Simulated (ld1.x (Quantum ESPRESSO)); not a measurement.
# Phosphorus: generating and testing a PAW potential

Do these settings give a usable potential? It is generated, then checked for transferability, scattering, ghosts and hardness.

Method: ld1.x (Quantum ESPRESSO) 7.5, LDA (PW92), scalar-relativistic.

## 1. The atom and the settings

The settings as typed:

```json
{
  "element": "phosphorus (P, Z = 15)",
  "type": "PAW",
  "frozen core": "[He]",
  "valence charge": "13",
  "reference configuration": "2s2 2p6 3s2 3p3",
  "partial waves": "2s (bound): rcut 0.70, rcutus 0.80 bohr; 3s (bound): rcut 0.70, rcutus 0.80 bohr; 2p (bound): rcut 0.85, rcutus 0.95 bohr; 3p (bound): rcut 0.85, rcutus 0.95 bohr; 3d channel at 0.5 Ry: rc 0.75 bohr",
  "local potential": "the d channel",
  "core correction": "a·sin(br)/r model core, default radius (core density twice the valence density)",
  "augmentation charge": "GAUSS, radius 0.60 bohr"
}
```

The nodes and maxima of the atom's own shells, from an earlier all-electron run, set the scale for the radii.

All-electron outer shells of the reference configuration (LDA (PW92), scalar-relativistic, ld1.x):

| shell | level (eV) | outermost node (bohr) | outermost maximum (bohr) |
| --- | --- | --- | --- |
| 1s | -2076.06 | – | 0.07 |
| 2s | -173.15 | 0.14 | 0.42 |
| 2p | -124.52 | – | 0.35 |
| 3s | -14.02 | 0.66 | 1.56 |
| 3p | -5.60 | 0.64 | 1.83 |

## 2. Generating the potential

File P.in:

```
 &input
   title='P', zed=15., rel=1, dft='PW', iswitch=3,
   config='[Ne] 3s2 3p3 3d-2',
   nld=3, rlderiv=1.05, eminld=-15.0, emaxld=5.0, deld=0.04
 /
 &inputp
   pseudotype=3, lpaw=.true., tm=.true., lloc=2,
   nlcc=.true.,
   which_augfun='GAUSS', rmatch_augfun=0.60,
   file_pseudopw='P.UPF', file_wfcaegen='ae.wfc', file_wfcncgen='nc.wfc', file_beta='beta', file_chi='chi', file_wfcusgen='us.wfc'
 /
5
2S  1  0   2.00   0.00  0.70  0.80  0.0
3S  2  0   2.00   0.00  0.70  0.80  0.0
2P  2  1   6.00   0.00  0.85  0.95  0.0
3P  3  1   3.00   0.00  0.85  0.95  0.0
3D  3  2  -2.00   0.50  0.75  0.75  0.0
 &test
   configts(1)='2s2 2p6 3s2 3p3'
 /
```

Command:

```
$ ld1.x < P.in > P.out
```

The output, P.out (without the banner and most projector matrices):

```text
     Program LD1 v.7.5
     --------------------------- All-electron run ----------------------------

     P
     scalar relativistic calculation

     atomic number is 15.00
     dft =PW   lsd =0 sic =0 latt =0  beta=0.20 tr2=1.0E-14
     Exchange-correlation= PW
                           (   1   4   0   0   0   0   0)
     mesh =1147 r(mesh) = 101.18493 a.u. xmin = -7.00 dx = 0.01250
     1 Ry =  13.60569312 eV, c = 137.03599908

     n l     nl                  e(Ry)          e(Ha)          e(eV)
     1 0     1S 1( 2.00)      -152.5876       -76.2938     -2076.0607
     2 0     2S 1( 2.00)       -12.7261        -6.3630      -173.1468
     2 1     2P 1( 6.00)        -9.1519        -4.5759      -124.5176
     3 0     3S 1( 2.00)        -1.0302        -0.5151       -14.0165
     3 1     3P 1( 3.00)        -0.4114        -0.2057        -5.5968

     final scf error:  8.3E-15 reached in  25 iterations

     Etot =    -681.576847 Ry,    -340.788423 Ha,   -9273.325416 eV

     Ekin =     683.091813 Ry,     341.545906 Ha,    9293.937579 eV
     Encl =   -1627.778951 Ry,    -813.889475 Ha,  -22147.060873 eV
     Eh   =     306.790082 Ry,     153.395041 Ha,    4174.091708 eV
     Exc  =     -43.679791 Ry,     -21.839895 Ha,    -594.293830 eV

     normalization and overlap integrals

     s(1S/1S) =  1.000000  <r> =   0.1039  <r2> =    0.0145  r(max) =   0.0675
     s(2S/2S) =  1.000000  <r> =   0.5220  <r2> =    0.3251  r(max) =   0.4187
     s(2P/2P) =  1.000000  <r> =   0.4863  <r2> =    0.2972  r(max) =   0.3515
     s(3S/3S) =  1.000000  <r> =   1.8933  <r2> =    4.1834  r(max) =   1.5557
     s(3P/3P) =  1.000000  <r> =   2.3727  <r2> =    6.7914  r(max) =   1.8302

     ------------------------ End of All-electron run ------------------------

     --------------------- Generating PAW atomic setup --------------------

      Generating local pot.: lloc=2, matching radius rcloc =   0.7500

      Computing core charge for nlcc:

       r > 0.14 : true rho core
       r < 0.14 : rho core = a sin(br)/r    a=  86.51  b=  17.21

      Integrated core pseudo-charge :   1.18
      Wfc-us  2S rcutus= 0.792  Estimated cut-off energy=    82.15 Ry
      Wfc-us  3S rcutus= 0.792  Estimated cut-off energy=   165.33 Ry
      Wfc-us  2P rcutus= 0.944  Estimated cut-off energy=    94.08 Ry
      Wfc-us  3P rcutus= 0.944  Estimated cut-off energy=   183.02 Ry

     Required augmentation: GAUSS   radius:    0.600000
     Message from routine us2paw:
     GAUSS augmentation functions are ususally harder than BESSEL; use BESSEL instead unless you have discontinuity in local potential

     Estimated PAW energy = -267.035761 Ryd

     The PAW screened D coefficients
    10.17933     4.49842     0.00000     0.00000
     4.49842     1.57285     0.00000     0.00000
     0.00000     0.00000    -6.86891     0.14330
     0.00000     0.00000     0.14330    -1.20379

     The PAW descreened D coefficients (US)
     5.32074     0.64693     0.00000     0.00000
     0.64693    -0.43398     0.00000     0.00000
     0.00000     0.00000    16.94281    -2.16843
     0.00000     0.00000    -2.16843    -6.09418

     ------------------- End of pseudopotential generation -------------------

     [... the all-electron block is printed once more ...]


     Computing logarithmic derivative in   1.04940
     Computing logarithmic derivative in   1.04940
     Computing the partial wave expansion
     R is outside the sphere for l=    0 j= 0.00
     R is outside the sphere for l=    0 j= 0.00
     R is outside the sphere for l=    1 j= 0.00
     R is outside the sphere for l=    1 j= 0.00
       no projector for channel:   2

     ---------------------- Testing the pseudopotential ----------------------

     P
     scalar relativistic calculation

     atomic number is 15.00   valence charge is 13.00
     dft = SLA  PW   NOGX NOGC   lsd =0 sic =0 latt =0  beta=0.20 tr2=1.0E-14
     mesh =1147 r(mesh) = 101.18493 xmin = -7.00 dx = 0.01250

     n l     nl             e AE (Ry)        e PS (Ry)    De AE-PS (Ry)
     1 0     2S   1( 2.00)      -12.72605      -12.72561       -0.00045
     2 1     2P   1( 6.00)       -9.15187       -9.15138       -0.00050
     2 0     3S   1( 2.00)       -1.03020       -1.03014       -0.00006
     3 1     3P   1( 3.00)       -0.41135       -0.41133       -0.00003

     eps = 4.3E-15  iter =  6

     Etot =    -681.576847 Ry,    -340.788423 Ha,   -9273.325416 eV
     Etotps =  -267.035582 Ry,    -133.517791 Ha,   -3633.204180 eV

     Ekin =     257.666844 Ry,     128.833422 Ha,    3505.736003 eV
     Encl =    -655.660898 Ry,    -327.830449 Ha,   -8920.720974 eV
     Ehrt =     174.639019 Ry,      87.319510 Ha,    2376.084903 eV
     Ecxc =     -43.680547 Ry,     -21.840273 Ha,    -594.304112 eV
     (Ecc =      -6.024978 Ry,      -3.012489 Ha,     -81.974007 eV)

     ---------------------- End of pseudopotential test ----------------------
```

Wall time 2.8 s (1 thread of Intel Xeon Platinum 8488C, shared host). (Generation and the later configuration tests together.)

All-electron and pseudo partial waves u(r) = r·R(r), from the program's wave files:

| r (bohr) | 3s AE | 3s PS | 3p AE | 3p PS |
| --- | --- | --- | --- | --- |
| 0.047 | 0.2014 | -0.1400 | 0.0430 | 0.0266 |
| 0.095 | 0.1349 | -0.2721 | 0.1243 | 0.1043 |
| 0.142 | -0.0115 | -0.3812 | 0.2000 | 0.2174 |
| 0.190 | -0.1607 | -0.4645 | 0.2576 | 0.3522 |
| 0.237 | -0.2741 | -0.5143 | 0.2905 | 0.4820 |
| 0.285 | -0.3472 | -0.5315 | 0.3014 | 0.5918 |
| 0.332 | -0.3785 | -0.5173 | 0.2929 | 0.6609 |
| 0.380 | -0.3752 | -0.4756 | 0.2687 | 0.6825 |
| 0.427 | -0.3446 | -0.4140 | 0.2332 | 0.6535 |
| 0.475 | -0.2923 | -0.3362 | 0.1883 | 0.5783 |
| 0.522 | -0.2265 | -0.2517 | 0.1384 | 0.4710 |
| 0.570 | -0.1497 | -0.1617 | 0.0836 | 0.3417 |
| 0.617 | -0.0691 | -0.0736 | 0.0281 | 0.2104 |
| 0.665 | 0.0155 | 0.0145 | -0.0293 | 0.0842 |
| 0.712 | 0.0979 | 0.0979 | -0.0849 | -0.0233 |
| 0.760 | 0.1798 | 0.1798 | -0.1404 | -0.1136 |
| 0.807 | 0.2564 | 0.2564 | -0.1928 | -0.1841 |
| 0.855 | 0.3300 | 0.3300 | -0.2439 | -0.2424 |
| 0.902 | 0.3968 | 0.3968 | -0.2912 | -0.2911 |
| 0.950 | 0.4593 | 0.4593 | -0.3365 | -0.3365 |
| 0.997 | 0.5148 | 0.5148 | -0.3779 | -0.3779 |
| 1.045 | 0.5656 | 0.5656 | -0.4170 | -0.4170 |
| 1.092 | 0.6095 | 0.6095 | -0.4522 | -0.4522 |
| 1.140 | 0.6488 | 0.6488 | -0.4851 | -0.4851 |
| 1.187 | 0.6819 | 0.6819 | -0.5143 | -0.5143 |
| 1.235 | 0.7106 | 0.7106 | -0.5411 | -0.5411 |

[end of part 1 of 2]
